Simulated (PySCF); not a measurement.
# Si2H5ClO (SMILES O[SiH2][SiH2]Cl): PBE/aug-pc-1

What is the vertical singlet–triplet gap of Si2H5ClO at PBE/aug-pc-1? Input form: a Python script.

Program for the calculation: PySCF 2.14.0.

### 1 Starting point

Si2H5ClO: 9 atoms, total charge 0, spin state singlet. As SMILES, `O[SiH2][SiH2]Cl`. The shape is that of a PBE0-D4/def2-TZVP optimisation. This is one conformer, not always the lowest.

Bond lengths: O1–Si2 1.649 Å, Si2–Si3 2.349 Å, Si3–Cl4 2.078 Å, O1–H5 0.960 Å, Si2–H6 1.483 Å, Si2–H7 1.490 Å, Si3–H8 1.485 Å, Si3–H9 1.485 Å. Some angles: O1–Si2–Si3 108.5°, Si2–Si3–Cl4 104.0°, O1–Si2–H6 106.8°, O1–Si2–H7 112.2°, Si3–Si2–H6 112.3°, Si3–Si2–H7 108.1°, Si2–O1–H5 116.5°, Si2–Si3–H8 114.2°, Si2–Si3–H9 114.4°, Cl4–Si3–H8 107.0°.

### 2 A single-point energy at PBE/aug-pc-1

The input, job.py:

```python
from pyscf import gto, dft

mol = gto.M(
    atom='''
O       -1.940600       0.469000      -0.094400
Si      -0.430800       0.947000       0.365300
Si       1.118900      -0.645500      -0.395400
Cl       0.206900      -2.468800       0.006900
H       -2.152000      -0.459100       0.028600
H       -0.204500       2.284700      -0.234700
H       -0.300400       1.050600       1.846400
H        1.369800      -0.599200      -1.858100
H        2.421200      -0.625100       0.318400
''',
    verbose=3,
    spin=0,
    basis='aug-pc-1',
    max_memory=1860,
)

myscf = dft.RKS(mol, xc='pbe')
myscf.conv_tol = 1e-10
myscf.grids.level = 4
myscf.kernel()
if not myscf.converged:
    myscf = myscf.newton().run(myscf.mo_coeff, myscf.mo_occ)

e_tot = myscf.e_tot
print('E = %.10f Eh' % e_tot)
```

Launch:

```sh
OMP_NUM_THREADS=1 python job.py
```

Standard output:

```text
converged SCF energy = -1116.92270092718
E = -1116.9227009272 Eh
```

Run time: 35 s. Hardware: 1 thread of Intel Xeon Platinum 8259CL at 2.50GHz (Skylake/Cascade Lake), shared host; peak memory 1 GiB.

### 3 The triplet at the same level

The input, geometry.xyz:

```xyz
9
ClH5OSi2
O     -1.940600     0.469000    -0.094400
Si    -0.430800     0.947000     0.365300
Si     1.118900    -0.645500    -0.395400
Cl     0.206900    -2.468800     0.006900
H     -2.152000    -0.459100     0.028600
H     -0.204500     2.284700    -0.234700
H     -0.300400     1.050600     1.846400
H      1.369800    -0.599200    -1.858100
H      2.421200    -0.625100     0.318400
```

The input, calc.py:

```python
from pyscf import gto, dft

molecule = gto.Mole()
molecule.atom = 'geometry.xyz'
molecule.basis = 'aug-pc-1'
molecule.max_memory = 1860
molecule.spin = 2
molecule.verbose = 4
molecule.build()

mf = dft.UKS(molecule, xc='pbe')
mf.conv_tol = 1e-10
mf.grids.level = 4
mf.kernel()
if not mf.converged:
    mf = mf.newton().run(mf.mo_coeff, mf.mo_occ)

e_final = mf.e_tot
print(f'total energy: {e_final:.8f} hartree')
```

Launch:

```sh
OMP_NUM_THREADS=1 python calc.py
```

Standard output:

```text
PySCF version 2.14.0

[... 61 lines left out ...]
[... the frontier-level lines of each cycle are left out ...]
[... 11 lines left out ...]
[... 11 lines left out ...]
[... 11 lines left out ...]
[... 11 lines left out ...]
[... 11 lines left out ...]
[... 5 lines left out ...]

cycle= 12 E= -1116.75436836822  delta_E= -5.27e-09  |g|= 2.15e-05  |ddm|= 0.000343


cycle= 13 E= -1116.75436836864  delta_E= -4.15e-10  |g|= 8.67e-06  |ddm|= 0.000113


cycle= 14 E= -1116.75436836867  delta_E= -3.71e-11  |g|= 6.21e-06  |ddm|= 5.02e-05


Extra cycle  E= -1116.75436836841  delta_E= 2.66e-10  |g|= 2.21e-05  |ddm|= 6.81e-05
converged SCF energy = -1116.75436836841  <S^2> = 2.0019022  2S+1 = 3.0012679
total energy: -1116.75436837 hartree
```

Run time: 59 s. Hardware: 1 thread of Intel Xeon Platinum 8259CL at 2.50GHz (Skylake/Cascade Lake), shared host; peak memory 1 GiB.

### 4 What came out

Level: PBE/aug-pc-1.

| quantity | value |
| --- | --- |
| singlet: total energy | -1116.92270 Eh |
| singlet: dipole moment | 0.79 D |
| singlet: HOMO energy | -6.78 eV |
| singlet: LUMO energy | -1.95 eV |
| singlet: HOMO–LUMO gap | 4.84 eV |
| triplet: total energy | -1116.75437 Eh |
| triplet: dipole moment | 0.29 D |
| triplet: HOMO energy (highest over α and β) | -2.66 eV |
| triplet: ⟨S²⟩ | 2.002 |
| vertical energy of the triplet above the singlet | 4.581 eV |

In words: At this shape the triplet lies 4.58 eV (442 kJ/mol) above the singlet. Mulliken charges (singlet) run from -0.69 on O1 to +0.53 on Si2; in a basis this large or diffuse they mean little.
